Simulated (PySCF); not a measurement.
**GaHBrCl (SMILES [Cl][GaH][Br]): HF/cc-pV(T+d)Z**

What is the vertical ionisation energy of GaHBrCl at HF/cc-pV(T+d)Z? The job is set up through a Python script.

The results are computed with PySCF 2.14.0.

### Step 1. The system as given

GaHBrCl has 4 atoms, charge 0, and is taken as a singlet. SMILES: `[Cl][GaH][Br]`. Geometry: relaxed at PBE0-D4/def2-TZVP.

Bond lengths: Cl1–Ga2 2.130 Å, Ga2–Br3 2.272 Å, Ga2–H4 1.547 Å. Angles: Cl1–Ga2–Br3 115.6°, Cl1–Ga2–H4 121.7°, Br3–Ga2–H4 122.7°.

### Step 2. A single-point energy at HF/cc-pV(T+d)Z

Contents of job.py:

```python
from pyscf import gto, scf

mol = gto.Mole()
mol.atom = '''
Cl    -3.723705    -0.181603    -0.998531
Ga     0.167808     0.314261    -0.099022
Br     2.096084    -3.068159     1.710769
H      1.564882     2.821361    -0.651578
'''
mol.unit = 'bohr'
mol.max_memory = 1860
mol.basis = 'cc-pv(t+d)z'
mol.verbose = 3
mol.build()

mf = scf.RHF(mol)
mf.conv_tol = 1e-10
mf.kernel()
if not mf.converged:
    mf = mf.newton().run(mf.mo_coeff, mf.mo_occ)

energy = mf.e_tot
print('Final energy', energy)
```

Started as:

```sh
$ OMP_NUM_THREADS=1 python job.py
```

Log:

```text
converged SCF energy = -4955.97345063007
Final energy -4955.973450630067
```

Wall time 12 s (1 thread of Arm Neoverse V1, shared host); peak memory 0.49 GiB.

### Step 3. The doublet cation, same level

Contents of run.py:

```python
from pyscf import gto, scf

molecule = gto.Mole()
molecule.atom = '''
Cl    -3.723705    -0.181603    -0.998531
Ga     0.167808     0.314261    -0.099022
Br     2.096084    -3.068159     1.710769
H      1.564882     2.821361    -0.651578
'''
molecule.charge = 1
molecule.basis = 'cc-pv(t+d)z'
molecule.max_memory = 1860
molecule.unit = 'bohr'
molecule.spin = 1
molecule.verbose = 3
molecule.build()

mf = scf.UHF(molecule)
mf.conv_tol = 1e-10
mf.kernel()
if not mf.converged:
    mf = mf.newton().run(mf.mo_coeff, mf.mo_occ)

e_final = mf.e_tot
print('E(%s) = %.9f' % ('HF', e_final))
```

Started as:

```sh
$ OMP_NUM_THREADS=1 python run.py
```

Log:

```text
converged SCF energy = -4955.60059383257  <S^2> = 0.75973766  2S+1 = 2.0097141
E(HF) = -4955.600593833
```

Wall time 20 s (1 thread of Arm Neoverse V1, shared host); peak memory 0.49 GiB.

### Step 4. What came out

At HF/cc-pV(T+d)Z:

| quantity | value |
| --- | --- |
| singlet GaHBrCl: total energy | -4955.97345 Eh |
| singlet GaHBrCl: dipole moment | 1.76 D |
| singlet GaHBrCl: HOMO energy | -11.57 eV |
| singlet GaHBrCl: LUMO energy | 1.01 eV |
| singlet GaHBrCl: HOMO–LUMO gap | 12.58 eV |
| doublet cation: total energy | -4955.60059 Eh |
| doublet cation: HOMO energy (highest over α and β) | -17.10 eV |
| doublet cation: LUMO energy (lowest over α and β) | -8.82 eV |
| doublet cation: ⟨S²⟩ | 0.760 |
| vertical ionisation energy (to the doublet cation) | 10.146 eV |

Removing an electron at fixed nuclei costs 10.15 eV (979 kJ/mol). The negative HOMO energy of the first species, 11.57 eV, lies 1.43 eV above that difference. Mulliken charges (singlet GaHBrCl) run from -0.31 on Cl1 to +0.68 on Ga2. Mulliken charges (doublet cation) run from -0.15 on Cl1 to +0.66 on Ga2; they depend strongly on the basis.
